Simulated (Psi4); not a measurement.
# CH4BFO2 (SMILES COB(O)F): HF/def2-TZVPD (density fitting, sweep point 4)

Aim: the vertical ionisation energy of CH4BFO2 at HF/def2-TZVPD (density fitting, sweep point 4), from 2 runs. 

The calculation is run with Psi4 1.11.

### Step 1. The molecule

CH4BFO2 has 9 atoms, charge 0, and is taken as a singlet. SMILES: `COB(O)F`. The coordinates come from a PBE0-D4/def2-TZVP relaxation. This is one conformer, not always the lowest.

Bond lengths: C1–O2 1.414 Å, O2–B3 1.344 Å, B3–O4 1.361 Å, B3–F5 1.336 Å, C1–H6 1.092 Å, C1–H7 1.091 Å, C1–H8 1.092 Å, O4–H9 0.959 Å. Some angles: C1–O2–B3 122.2°, O2–B3–O4 122.7°, O2–B3–F5 117.4°, O4–B3–F5 119.9°, O2–C1–H6 108.8°, O2–C1–H7 111.8°, O2–C1–H8 108.7°, B3–O4–H9 112.6°, H6–C1–H7 109.3°, H6–C1–H8 108.7°.

### Step 2. A single-point energy at HF/def2-TZVPD (density fitting, sweep point 4)

calc.dat reads:

```
memory 1600 MB

molecule m {
  0 1
  C     -1.22699917     0.92842245    -2.05205360
  O     -0.92029662     1.30315514     0.57561058
  B      0.60546825    -0.16081569     1.98326757
  O      1.96607106    -2.10572182     0.99153930
  F      0.75872504     0.35470159     4.45087194
  H     -3.21536900     0.53894989    -2.44039232
  H     -0.07691185    -0.63816051    -2.74237055
  H     -0.68615956     2.65884466    -3.03603399
  H      2.96252365    -2.96705899     2.23743573
  units bohr
  symmetry c1
}

set basis def2-TZVPD
set puream true
set scf_type df

E = energy("scf")
```

Command:

```console
$ psi4 calc.dat calc.out -n 1
```

calc.out:

```text
[...]
  Running in c1 symmetry.
[...]
  Nuclear repulsion =  174.221103798893495
[...]
  Multiplicity = 1
[...]
  Nalpha       = 20
  Nbeta        = 20
[...]
    Number of basis functions: 230
[...]
   @DF-RHF iter   1:  -314.20540062153754   -1.08189e+00   2.71131e-03 DIIS/ADIIS
[...]
   @DF-RHF iter   8:  -314.35528652703806   -5.17417e-08   3.26258e-07 DIIS
[...]
    Orbital Energies [Eh]
    ---------------------
    Doubly Occupied:
       1A    -26.289950     2A    -20.583912     3A    -20.570244
       4A    -11.281396     5A     -7.692148     6A     -1.606942
       7A     -1.400550     8A     -1.369712     9A     -0.950648
      10A     -0.788186    11A     -0.759796    12A     -0.717548
      13A     -0.685617    14A     -0.646801    15A     -0.634389
      16A     -0.612944    17A     -0.579613    18A     -0.552037
      19A     -0.504185    20A     -0.472826
[...]
  @DF-RHF Final Energy:  -314.35528652703806
   => Energetics <=
    Nuclear Repulsion Energy =            174.2211037988934947
    One-Electron Energy =                -779.7538145448863816
    Two-Electron Energy =                 291.1774242189547977
    Total Energy =                       -314.3552865270380607
[...]
 Multipole Moments:
 ------------------------------------------------------------------------------------
     Multipole            Electronic (a.u.)      Nuclear  (a.u.)        Total (a.u.)
 ------------------------------------------------------------------------------------
 L = 1.  Multiply by 2.5417464519 to convert [e a0] to [Debye]
 Dipole X            :          1.7202201           -1.4642665            0.2559536
 Dipole Y            :         -0.1193808           -0.3362175           -0.4555983
 Dipole Z            :          6.9565579           -7.4593349           -0.5027771
 Magnitude           :                                                    0.7251668
[...]
```

Run time: 5.4 s. Hardware: 1 thread of Intel Xeon Platinum 8259CL at 2.50GHz (Skylake/Cascade Lake), shared host; peak memory 0.43 GiB.

### Step 3. The doublet cation

job.dat reads:

```
memory 1600 mb

molecule {
  1 2
  C     -1.22699917     0.92842245    -2.05205360
  O     -0.92029662     1.30315514     0.57561058
  B      0.60546825    -0.16081569     1.98326757
  O      1.96607106    -2.10572182     0.99153930
  F      0.75872504     0.35470159     4.45087194
  H     -3.21536900     0.53894989    -2.44039232
  H     -0.07691185    -0.63816051    -2.74237055
  H     -0.68615956     2.65884466    -3.03603399
  H      2.96252365    -2.96705899     2.23743573
  units bohr
  symmetry c1
}

set reference uhf
set puream true
set scf_type df
set maxiter 100

energy("scf/def2-TZVPD")
```

Command:

```console
$ psi4 -n 1 job.dat job.out
```

job.out:

```text
[...]
  Running in c1 symmetry.
[...]
  Nuclear repulsion =  174.221103798893495
[...]
  Multiplicity = 2
[...]
  Nalpha       = 20
  Nbeta        = 19
[...]
    Number of basis functions: 230
[...]
   @DF-UHF iter   1:  -313.79179733210208   -6.68284e-01   2.46439e-03 ADIIS/DIIS
[...]
   @DF-UHF iter  12:  -313.96778040795164   -1.24147e-07   4.54798e-07 DIIS
[...]
   @S^2 Observed:                7.633419807E-01
[...]
    Orbital Energies [Eh]
    ---------------------
    Alpha Occupied:
       1A    -26.512679     2A    -21.023763     3A    -20.812723
       4A    -11.549098     5A     -7.970059     6A     -1.844066
       7A     -1.811935     8A     -1.608129     9A     -1.269264
      10A     -1.086107    11A     -1.085995    12A     -1.016857
      13A     -0.977767    14A     -0.935864    15A     -0.887096
      16A     -0.883052    17A     -0.822412    18A     -0.819488
      19A     -0.790349    20A     -0.771389
    Alpha Virtual:
      21A     -0.104735    22A     -0.069191    23A     -0.063363
      24A     -0.060328    25A     -0.030867    26A     -0.017434
[...]
  @DF-UHF Final Energy:  -313.96778040795164
   => Energetics <=
    Nuclear Repulsion Energy =            174.2211037988934947
    One-Electron Energy =                -768.7948015937001855
    Two-Electron Energy =                 280.6059173868550261
    Total Energy =                       -313.9677804079516363
  UHF NO Occupations:
  HONO-2 :   18  A 1.9980561
  HONO-1 :   19  A 1.9969850
[...]
 Multipole Moments:
 ------------------------------------------------------------------------------------
     Multipole            Electronic (a.u.)      Nuclear  (a.u.)        Total (a.u.)
 ------------------------------------------------------------------------------------
 L = 1.  Multiply by 2.5417464519 to convert [e a0] to [Debye]
 Dipole X            :          0.9013720           -1.4642665           -0.5628945
 Dipole Y            :          0.5292333           -0.3362175            0.1930158
 Dipole Z            :          5.7294541           -7.4593349           -1.7298808
 Magnitude           :                                                    1.8293695
[...]
```

It took 8.7 s on 1 thread of Intel Xeon Platinum 8259CL at 2.50GHz (Skylake/Cascade Lake), shared host; peak memory 0.43 GiB.

### Step 4. Summary of results

Level: HF/def2-TZVPD (density fitting, sweep point 4).

| quantity | value |
| --- | --- |
| singlet CH4BFO2: total energy | -314.35529 Eh |
| singlet CH4BFO2: dipole moment | 1.84 D |
| singlet CH4BFO2: HOMO energy | -12.87 eV |
| singlet CH4BFO2: LUMO energy | 1.21 eV |
| singlet CH4BFO2: HOMO–LUMO gap | 14.07 eV |
| doublet cation: total energy | -313.96778 Eh |
| doublet cation: HOMO energy (highest over α and β) | -20.40 eV |
| doublet cation: LUMO energy (lowest over α and β) | -8.31 eV |
| doublet cation: ⟨S²⟩ | 0.763 |
| vertical ionisation energy (to the doublet cation) | 10.545 eV |

What this shows: Removing an electron at fixed nuclei costs 10.54 eV (243 kcal/mol). −ε(HOMO) before ionisation, 12.87 eV, is 2.32 eV above this ionisation energy.
